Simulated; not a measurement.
# CaInF3: a trial structure relaxed, part 4 of 4

Where does this trial cell of CaInF3 go when cell and atoms are let free?

DFT PBE, scalar-relativistic, plane waves, PAW. The steps go on from the part before.

## 5. Relaxation on the finer mesh

The end of the coarse run is made exact in the group found at a tolerance of 0.06 Å and reduced to its primitive cell.

File input.yaml:

```yaml
crystal:
  lattice:
    - [7.2587813165, 0.0, 0.0]
    - [-3.6293906583, 6.2862890206, 0.0]
    - [0.0, 0.0, 8.3947300637]
  atoms:
    - { symbol: Ca, position: [0.6666666667, 0.3333333333, 0.75] }
    - { symbol: Ca, position: [0.0, 0.0, 0.0] }
    - { symbol: Ca, position: [0.3333333333, 0.6666666667, 0.25] }
    - { symbol: Ca, position: [0.0, 0.0, 0.5] }
    - { symbol: In, position: [0.3333333333, 0.6666666667, 0.9021122193] }
    - { symbol: In, position: [0.6666666667, 0.3333333333, 0.0978877807] }
    - { symbol: In, position: [0.6666666667, 0.3333333333, 0.4021122193] }
    - { symbol: In, position: [0.3333333333, 0.6666666667, 0.5978877807] }
    - { symbol: F, position: [0.1241337677, 0.2482675353, 0.75] }
    - { symbol: F, position: [0.7517324647, 0.8758662323, 0.75] }
    - { symbol: F, position: [0.1241337677, 0.8758662323, 0.75] }
    - { symbol: F, position: [0.5, 0.0, 0.0] }
    - { symbol: F, position: [0.0, 0.5, 0.0] }
    - { symbol: F, position: [0.5, 0.5, 0.0] }
    - { symbol: F, position: [0.8758662323, 0.7517324647, 0.25] }
    - { symbol: F, position: [0.2482675353, 0.1241337677, 0.25] }
    - { symbol: F, position: [0.8758662323, 0.1241337677, 0.25] }
    - { symbol: F, position: [0.5, 0.0, 0.5] }
    - { symbol: F, position: [0.0, 0.5, 0.5] }
    - { symbol: F, position: [0.5, 0.5, 0.5] }
basis:
  ecutwfc: 420
kpoints:
  mp_grid: { grid: [6, 6, 4] }
hamiltonian:
  xc: pbe
scf:
  occupations: { method: gaussian, width: 0.02 }
output:
  forces: true
  stress: true
  eigenvalues: true
relax:
  adjacent_minimum: "off"
  f_tol: 0.01
  max_steps: 80
  cell: { stress_tol: 0.05 }
```

Launch:

```bash
> dft run input.yaml --threads 1 --pin off --max-ram 2560MiB --backend cpu --events-out ev --progress --plain --runs-dir out
```

The log of the run:

```text
Warning: RAYON_NUM_THREADS=1 ignored (pool sized by the plan → 1); use --threads N
Engine: dft, aarch64-unknown-linux-gnu
Pseudopotentials: kind: paw
Pseudopotential: Ca, paw, valence charge 10, recommended cutoff 420 eV (normal), Ca.paw
Pseudopotential: In, paw, valence charge 13, recommended cutoff 420 eV (normal), In.paw
Pseudopotential: F, paw, valence charge 7, recommended cutoff 420 eV (normal), F.paw
Functional definition: PBE
  parameter kappa = 0.804
  parameter beta = 0.06672455060314922
  exchange = pbe_x(kappa = kappa, mu = beta*pi^2/3)
  correlation = pbe_c(beta = beta)
Crystal: 20 atoms, lattice volume = 383.058 Å³
Basis set: ecut = 420 eV, 7421 PW (Γ), exchange–correlation on 100×100×120 points (8 copies of the dense FFT grid, shifted against one another)
Bands: 108, of which v1, the nominal top of the filled ones, is band 88 counted from 1 (87 counted from 0)
Symmetry: 24 space group operations
Space group: P63/mmc (ITA 194), of the structure as read, at distance tolerance 7.3e-5 Å
k-points: 21 of 144
Non-local potential: Ca, projectors of the file, l = 0: 3, l = 1: 2, l = 2: 2
Non-local potential: In, projectors of the file, l = 0: 2, l = 1: 2, l = 2: 2, l = 3: 2
Non-local potential: F, projectors of the file, l = 0: 2, l = 1: 2, l = 2: 1
PAW form: soft (Blöchl's): semilocal exchange-correlation on the pseudo side does not see the compensation charge
PAW one-centre angular grid: Ca, 110 points (default); XC on 64 Gauss nodes
PAW one-centre angular grid: In, 590 points (default); XC on 64 Gauss nodes
PAW one-centre angular grid: F, 110 points (default); XC on 64 Gauss nodes
Initial density: superposition of atomic densities (neutral atoms: chi_scale 0, normalization atom), corrected by the library's trained network
Initial wavefunctions: pseudopotential atomic-orbital guess
Functional: x = pbe(κ = 0.804, μ = 0.2195149727645171), c = pbe(β = 0.06672455060314922)
SCF iter   1: F=—  HF=-39371.832752 eV  |F-HF|=—  |Δ(HF+E_count)|=         —  Δρ=3.69e-3  dr2=1.03e-1  ethr=1.77e-3  ⟨swp⟩=9.0  Hψ=10827  notcnv=0  defer=59
preconditioner: auto → Resta (q_TF=auto, 2.397 Å⁻¹)  ε∞=3.7  [insulator: Δε(μ)=0.236 eV  Ē_g=15.002 eV  σ=0.020 eV  W_gap=1.00  n_scr=84 (ndim 8)  ℏωp=24.6 eV  f_vac=0.157  D(μ)=0.00/eV (n_scr^D=0)  ε∞_Penn≈3.7]
SCF iter   2: F=—  HF=-39371.812802 eV  |F-HF|=—  |Δ(HF+E_count)|=   2.00e-2  Δρ=1.73e-3  dr2=1.76e-2  ethr=5.88e-5  ⟨swp⟩=3.0  Hψ=4110  notcnv=0  defer=291
SCF iter   3: F=—  HF=-39371.810167 eV  |F-HF|=—  |Δ(HF+E_count)|=   2.64e-3  Δρ=1.01e-3  dr2=3.22e-3  ethr=1.00e-5  ⟨swp⟩=2.0  Hψ=3366  notcnv=0  defer=291
SCF iter   4: F=—  HF=-39371.809761 eV  |F-HF|=—  |Δ(HF+E_count)|=   4.05e-4  Δρ=3.31e-4  dr2=4.17e-4  ethr=1.83e-6  ⟨swp⟩=2.0  Hψ=3576  notcnv=0  defer=291
SCF iter   5: F=—  HF=-39371.809826 eV  |F-HF|=—  |Δ(HF+E_count)|=   6.50e-5  Δρ=8.10e-5  dr2=3.72e-5  ethr=2.37e-7  ⟨swp⟩=2.0  Hψ=2817  notcnv=0  defer=291
SCF iter   6: F=—  HF=-39371.809508 eV  |F-HF|=—  |Δ(HF+E_count)|=   3.18e-4  Δρ=2.60e-5  dr2=3.52e-6  ethr=2.11e-8  ⟨swp⟩=2.0  Hψ=3647  notcnv=0  defer=291
SCF iter   7: F=—  HF=-39371.809511 eV  |F-HF|=—  |Δ(HF+E_count)|=   3.16e-6  Δρ=2.05e-5  dr2=1.23e-6  ethr=2.00e-9  ⟨swp⟩=2.0  Hψ=3237  notcnv=0  defer=291
SCF iter   8: F=—  HF=-39371.809512 eV  |F-HF|=—  |Δ(HF+E_count)|=   1.41e-7  Δρ=1.01e-5  dr2=2.84e-7  ethr=7.01e-10  ⟨swp⟩=2.2  Hψ=3717  notcnv=0  defer=291
SCF iter   9: F=-39371.809512 eV  HF=-39371.809512 eV  |F-HF|=7.25e-9  |Δ(HF+E_count)|=   2.57e-8  Δρ=1.84e-6  dr2=1.82e-8  ethr=5.68e-11  ⟨swp⟩=11.2  Hψ=10821  notcnv=0
SCF 1 converged in 9 iterations: F = -39371.809512 eV  dr2 = 1.82e-8
relax step   1: F+E_penalty+E_count = -39371.80951165 eV  Δ(F+E_penalty+E_count) = +0.000e0 eV  max|allowed force component| = 2.023e-2 eV/Å  Δτ_max = 0.0000 Å  P = +0.004 GPa  Ω = 383.058 Å³  (9 SCF iters, dr2 threshold 1.00e-7 eV, accepted)
[... 13 lines left out ...]
relax step   2: F+E_penalty+E_count = -39371.81161524 eV  Δ(F+E_penalty+E_count) = -2.104e-3 eV  max|allowed force component| = 3.772e-2 eV/Å  Δτ_max = 0.0074 Å  P = +0.056 GPa  Ω = 383.469 Å³  energy of the carried Pulay correction = -1.037e-3 eV  (6 SCF iters, dr2 threshold 4.45e-7 eV, accepted)
[... 11 lines left out ...]
relax step   3: F+E_penalty+E_count = -39371.81067703 eV  Δ(F+E_penalty+E_count) = +9.382e-4 eV  max|allowed force component| = 4.053e-2 eV/Å  Δτ_max = 0.0104 Å  P = -0.029 GPa  Ω = 384.026 Å³  energy of the carried Pulay correction = -2.438e-3 eV  (7 SCF iters, dr2 threshold 1.41e-7 eV, accepted)
[... 10 lines left out ...]
relax step   4: F+E_penalty+E_count = -39371.81251163 eV  Δ(F+E_penalty+E_count) = -1.835e-3 eV  max|allowed force component| = 4.035e-3 eV/Å  Δτ_max = 0.0065 Å  P = +0.011 GPa  Ω = 383.618 Å³  energy of the carried Pulay correction = -1.412e-3 eV  (6 SCF iters, dr2 threshold 1.03e-7 eV, accepted)
[... 10 lines left out ...]
relax step   5: F+E_penalty+E_count = -39371.81392910 eV  Δ(F+E_penalty+E_count) = -1.417e-3 eV  max|allowed force component| = 4.056e-3 eV/Å  Δτ_max = 0.0000 Å  P = +0.020 GPa  Ω = 383.618 Å³  stress off target by 3.69e-2 GPa  SCF on the basis re-selected at this cell (its energy is not comparable with the rows above)  (6 SCF iters)
basis re-selected at this cell: Δ(F+E_penalty+E_count) = -1.417e-3 eV, ΔP = +0.009 GPa vs the last step (what re-selecting the basis moved, of the pressure what is left beyond the Pulay correction that the steps carried, after the strain that the cell walked since its last selection, with what the two solves' SCF thresholds leave and, on support functions, any second-order correction that the steps lacked; it is no measure of the basis error at this ecutwfc). This SCF's stress stands 3.69e-2 GPa from its target on what of the cell is left free (relax.cell.stress_tol is 5.00e-2 GPa) and its largest allowed force component is 4.06e-3 eV/Å (relax.f_tol is 1.00e-2 eV/Å): within both
SCF converged after 6 iterations
Free energy (F): -39371.813929 eV
Harris-Foulkes:  -39371.813929 eV  (|F-HF|=4.37e-11)
Internal energy: -39371.813929 eV  (E = F + TS)
E sigma→0 (E₀):  -39371.813929 eV
Fermi energy:    6.084438 eV
--- Per-component energies (eV) ---
  E_band       = -1355.740025
  E_kinetic    = 4542.555038
  E_local      = -15980.082349  (includes V_loc(G=0)·N_el)
  E_nonlocal   = 2600.191968
  E_hartree    = 6018.128490
  E_xc         = -2371.666146
  E_vxc        = -2312.383218  (∫ρ·V_xc dr)
  E_paw        = -22444.618482  (= ΣΔE_a)
  E_vpaw       = -2242.302448  (= ΣTr[D̂ρ^β])
  E_aug_tail   = 0.024591  (compensation charges beyond the density's cutoff)
  E_ewald      = -11736.347040
  E_smearing   = -0.000000  (= −TS)
  E_closure    = -0.000000  (closes the sum)
  Σ components = -39371.813929   (vs F -39371.813929, Δ=0.00e0)
--- Forces (eV/Å), atoms counted from 1 ---
  atom   1  Ca     0.00000000    -0.00000000     0.00000000
  atom   2  Ca     0.00000000    -0.00000000     0.00000000
  atom   3  Ca    -0.00000000     0.00000000     0.00000000
  atom   4  Ca     0.00000000     0.00000000     0.00000000
  atom   5  In    -0.00000000    -0.00000000     0.00405575
  atom   6  In     0.00000000    -0.00000000    -0.00405575
  atom   7  In     0.00000000    -0.00000000     0.00405575
  atom   8  In    -0.00000000     0.00000000    -0.00405575
  atom   9  F      0.00000000    -0.00010549     0.00000000
  atom  10  F      0.00009136     0.00005275     0.00000000
  atom  11  F     -0.00009136     0.00005275     0.00000000
  atom  12  F      0.00000000    -0.00000000     0.00000000
  atom  13  F      0.00000000     0.00000000    -0.00000000
  atom  14  F      0.00000000    -0.00000000     0.00000000
  atom  15  F     -0.00000000     0.00010549     0.00000000
  atom  16  F     -0.00009136    -0.00005275     0.00000000
  atom  17  F      0.00009136    -0.00005275     0.00000000
  atom  18  F      0.00000000     0.00000000     0.00000000
  atom  19  F      0.00000000     0.00000000     0.00000000
  atom  20  F      0.00000000     0.00000000     0.00000000
  max |Σ_I F_I| component: 2.42e-17 eV/Å
--- Stress (GPa, compression-positive) ---
        0.036857       0.000000       0.000000
        0.000000       0.036857      -0.000000
        0.000000      -0.000000      -0.014893
  P = ⅓ Tr σ = 0.0196 GPa (0.196 kbar)
--- Band table (eV; the first three rows and the last of 21) ---
  k-point 0: bands = ["-36.9187", "-36.9186", "-35.8153", "-35.8129", "-18.3701", "-18.2908", "-18.2908", "-18.2733", "-18.2234", "-18.2234", "-17.9153", "-17.9153", "-17.8720", "-17.8482", "-17.8482", "-17.7523", "-17.0340", "-16.9499", "-16.9499", "-16.8372", "-16.8372", "-16.5427", "-16.2626", "-16.0307", "-16.0307", "-15.8999", "-15.8999", "-15.7514", "-9.2816", "-9.2495", "-8.8972", "-8.8972", "-8.7929", "-8.7929", "-8.6413", "-8.6413", "-8.6087", "-8.6087", "-8.4497", "-8.4497", "-8.4392", "-8.4392", "-8.4207", "-8.4207", "-8.2711", "-8.2711", "-8.2375", "-8.1585", "-2.7089", "-2.0100", "-0.4833", "-0.4833", "-0.3574", "-0.3574", "-0.3074", "0.0570", "0.2616", "0.2616", "0.3578", "0.4200", "0.4200", "0.5640", "0.5640", "0.5653", "0.5653", "0.6944", "0.7484", "1.4178", "1.5068", "1.8471", "1.8471", "1.9339", "1.9339", "2.0618", "2.1269", "2.1269", "2.2811", "2.2811", "2.3164", "2.7363", "2.7363", "2.8564", "2.8564", "2.8597", "2.9072", "4.0135", "4.2818", "5.5005", "7.0098", "7.4544", "7.6102", "7.8313", "7.8313", "8.0719", "8.0719", "8.3901", "8.3901", "8.4724", "8.4724", "8.5367", "8.6365", "8.6365", "9.4663", "9.4663", "9.5725", "9.7070", "9.8889", "9.8889"]
[... 3 lines left out ...]
--- Relaxed structure (4 steps of the walk, 4 accepted, 1 SCFs on fresh bases) ---
  F+E_penalty+E_count = -39371.81392910 eV   max|allowed force component| = 4.056e-3 eV/Å   (the final SCF, on the basis selected at the relaxed cell)
  cell:  # Å, volume = 383.6182 Å³
    - [7.281707666772265, 2.895861448528802e-11, 0.0]
    - [-3.640853833411211, 6.3061438223422135, 0.0]
    - [0.0, 0.0, 8.354146792358552]
  atoms:
    - { symbol: Ca, position: [0.6666666666666667, 0.3333333333333334, 0.7500000000000001] }
    - { symbol: Ca, position: [4.035214875685826e-20, 4.495023857118799e-20, -8.072044635879269e-21] }
    - { symbol: Ca, position: [0.3333333333333333, 0.6666666666666669, 0.25000000000000006] }
    - { symbol: Ca, position: [4.0352148756858235e-20, 4.495023857118799e-20, 0.5000000000000001] }
    - { symbol: In, position: [0.3333333333333333, 0.6666666666666669, 0.9026566142491256] }
    - { symbol: In, position: [0.6666666666666667, 0.3333333333333334, 0.09734338575087466] }
    - { symbol: In, position: [0.6666666666666667, 0.3333333333333334, 0.4026566142491255] }
    - { symbol: In, position: [0.3333333333333333, 0.6666666666666669, 0.5973433857508749] }
    - { symbol: F, position: [0.12381684835794109, 0.2476336967158822, 0.7500000000000001] }
    - { symbol: F, position: [0.7523663032841177, 0.8761831516420592, 0.7500000000000001] }
    - { symbol: F, position: [0.1238168483579411, 0.8761831516420592, 0.7500000000000001] }
    - { symbol: F, position: [0.5000000000000001, 4.4950238892121405e-20, -8.072044635879274e-21] }
    - { symbol: F, position: [5.551115123125783e-17, 0.5000000000000002, -8.072044635879259e-21] }
    - { symbol: F, position: [0.5, 0.5000000000000001, -8.072044635879272e-21] }
    - { symbol: F, position: [0.8761831516420591, 0.7523663032841179, 0.25000000000000006] }
    - { symbol: F, position: [0.24763369671588215, 0.1238168483579411, 0.25000000000000006] }
    - { symbol: F, position: [0.8761831516420591, 0.12381684835794111, 0.25000000000000006] }
    - { symbol: F, position: [0.5000000000000001, 4.4950238892121405e-20, 0.5000000000000001] }
    - { symbol: F, position: [5.551115123125783e-17, 0.5000000000000002, 0.5000000000000001] }
    - { symbol: F, position: [0.5, 0.5000000000000001, 0.5000000000000001] }
```

Wall time 11 min (1 thread of Arm Neoverse N1, shared host); peak memory 0.98 GiB.

Step by step:

| step | E - E(step 1) (eV/cell) | largest force component (eV/Å) | pressure (GPa) | volume (Å³) |
| --- | --- | --- | --- | --- |
| 1 | 0.0000 | 0.0202 | 0.00 | 383.06 |
| 2 | -0.0021 | 0.0377 | 0.06 | 383.47 |
| 3 | -0.0012 | 0.0405 | -0.03 | 384.03 |
| 4 | -0.0030 | 0.0040 | 0.01 | 383.62 |
| 5 | -0.0044 | 0.0041 | 0.02 | 383.62 |

Step 1 is the start. Step 5 repeats the geometry before it on a plane-wave basis chosen anew for that cell, so its energy need not be comparable with the rows above.

|  | before | after | change |
| --- | --- | --- | --- |
| a (Å) | 7.259 | 7.282 | +0.3 % |
| b (Å) | 7.259 | 7.282 | +0.3 % |
| c (Å) | 8.395 | 8.354 | -0.5 % |
| volume (Å³/atom) | 19.15 | 19.18 | +0.1 % |
| shortest distance (Å) | 2.251 | 2.254 | +0.1 % |
| space group (0.01 Å) | P6_3/mmc | P6_3/mmc | same |

The run keeps the 24 symmetry operations of the start, so it could not have lowered the symmetry.

## 6. Results

This closing draws on all 4 parts. Changes of volume or cell count from the first structure of part 1.

| quantity | value |
| --- | --- |
| symmetry at the end (tolerance 0.02 Å) | space group P6_3/mmc (No. 194) |
| conventional cell | a = 7.282 Å, b = 7.282 Å, c = 8.354 Å, α = 90.00°, β = 90.00°, γ = 120.00° |
| volume | 19.18 Å³/atom |
| energy over the elements (uncorrected; H, N, O, F and Cl as molecules) | -2.29 eV/atom |
| gap on the mesh | 0.23 eV |

The space group P6_3/mmc (No. 194) is kept, and the volume per atom grows by 29.5 % from the first guess. It lies below the elements, which doesn't yet make it stable: competing phases were not computed in this session. No finished test with a distortion of lower symmetry is shown, so the end may be a saddle point. Other magnetic orders were not searched.

Spin-orbit coupling is left out, though the cell holds In; it can move the gap.
